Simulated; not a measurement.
**PtI4: from a guess to a relaxed structure**

Where does this guess for PtI4 go when cell and atoms are let free?

Computed with an electronic-structure code (DFT PBE, scalar-relativistic, plane waves, PAW, unless a step's input says otherwise).

### 1 The starting structure

The structure is cubic, space group P-43m (No. 215). The conventional cell has a = 6.240 Å, b = 6.240 Å, c = 6.240 Å, α = 90.00°, β = 90.00°, γ = 90.00°. Pt (site symmetry -43m) is surrounded by 4 I at 2.63 Å. Around I (site symmetry 3m) lie 1 Pt at 2.63 Å.

As a file:

```cif
data_structure
_symmetry_space_group_name_H-M 'P 1'
_symmetry_Int_Tables_number 1
_cell_length_a 6.2403
_cell_length_b 6.2403
_cell_length_c 6.2403
_cell_angle_alpha 90.000
_cell_angle_beta 90.000
_cell_angle_gamma 90.000
_cell_volume 243.01
loop_
_atom_site_label
_atom_site_type_symbol
_atom_site_fract_x
_atom_site_fract_y
_atom_site_fract_z
_atom_site_occupancy
Pt1 Pt 0.00000 0.00000 0.00000 1
I1 I 0.24378 0.75622 0.75622 1
I2 I 0.75622 0.24378 0.75622 1
I3 I 0.75622 0.75622 0.24378 1
I4 I 0.24378 0.24378 0.24378 1
```

The cell is invented: species swapped into a database cell of SnI4 (P-43m, No. 215), with Pt on the Sn sites. Its size is a rough estimate.

### 2 Probe: one point on a coarse mesh

input.yaml reads:

```yaml
crystal:
  lattice:
    - [6.24031187, 0.0, 0.0]
    - [0.0, 6.24031187, 0.0]
    - [0.0, 0.0, 6.24031187]
  atoms:
    - { symbol: Pt, position: [0.0, 0.0, 0.0] }
    - { symbol: I, position: [0.24378108, 0.75621892, 0.75621892] }
    - { symbol: I, position: [0.75621892, 0.24378108, 0.75621892] }
    - { symbol: I, position: [0.75621892, 0.75621892, 0.24378108] }
    - { symbol: I, position: [0.24378108, 0.24378108, 0.24378108] }
basis:
  ecutwfc: 420
kpoints:
  mp_grid: { grid: [4, 4, 4] }
hamiltonian:
  xc: pbe
scf:
  occupations: { method: gaussian, width: 0.1 }
  lower_state_search: "off"
output:
  forces: true
  stress: true
  eigenvalues: true
```

Started as:

```sh
$ dft run input.yaml --threads 1 --pin off --max-ram 2048MiB --backend cpu --events-out ev --progress --plain --runs-dir out
```

The session goes on with these runs: final relaxation; second relaxation, mesh chosen anew.

Q: Predict the outcome of this session. Wanted: conventional cell; volume; energy over the elements; gap on the mesh.

The runs gave:

| quantity | value |
| --- | --- |
| symmetry at the end (tolerance 0.05 Å) | space group P-43m (No. 215) |
| conventional cell | a = 5.727 Å, b = 5.727 Å, c = 5.727 Å, α = 90.00°, β = 90.00°, γ = 90.00° |
| volume | 37.56 Å³/atom |
| energy over the elements | +0.18 eV/atom |
| gap on the mesh | none (metal) |

In words: The space group P-43m (No. 215) is kept, and the volume per atom shrinks by 22.7 %. The formation energy is positive, so the separate elements lie lower. A structure relaxed within its symmetry needn't be a true minimum. These runs have no spin-orbit coupling; with I, Pt it would split and shift bands.

Wall-clock times with 5 atoms in the input, where recorded: PBE single point, 9.8 s; PBE cell relaxation (2 runs), 74 s to 2.9 min each. They ran on one thread of Intel Xeon Platinum 8259CL (Skylake/Cascade Lake). The times give a sense of scale, and aren't a controlled comparison. The hosts were shared, and the program was a development build.
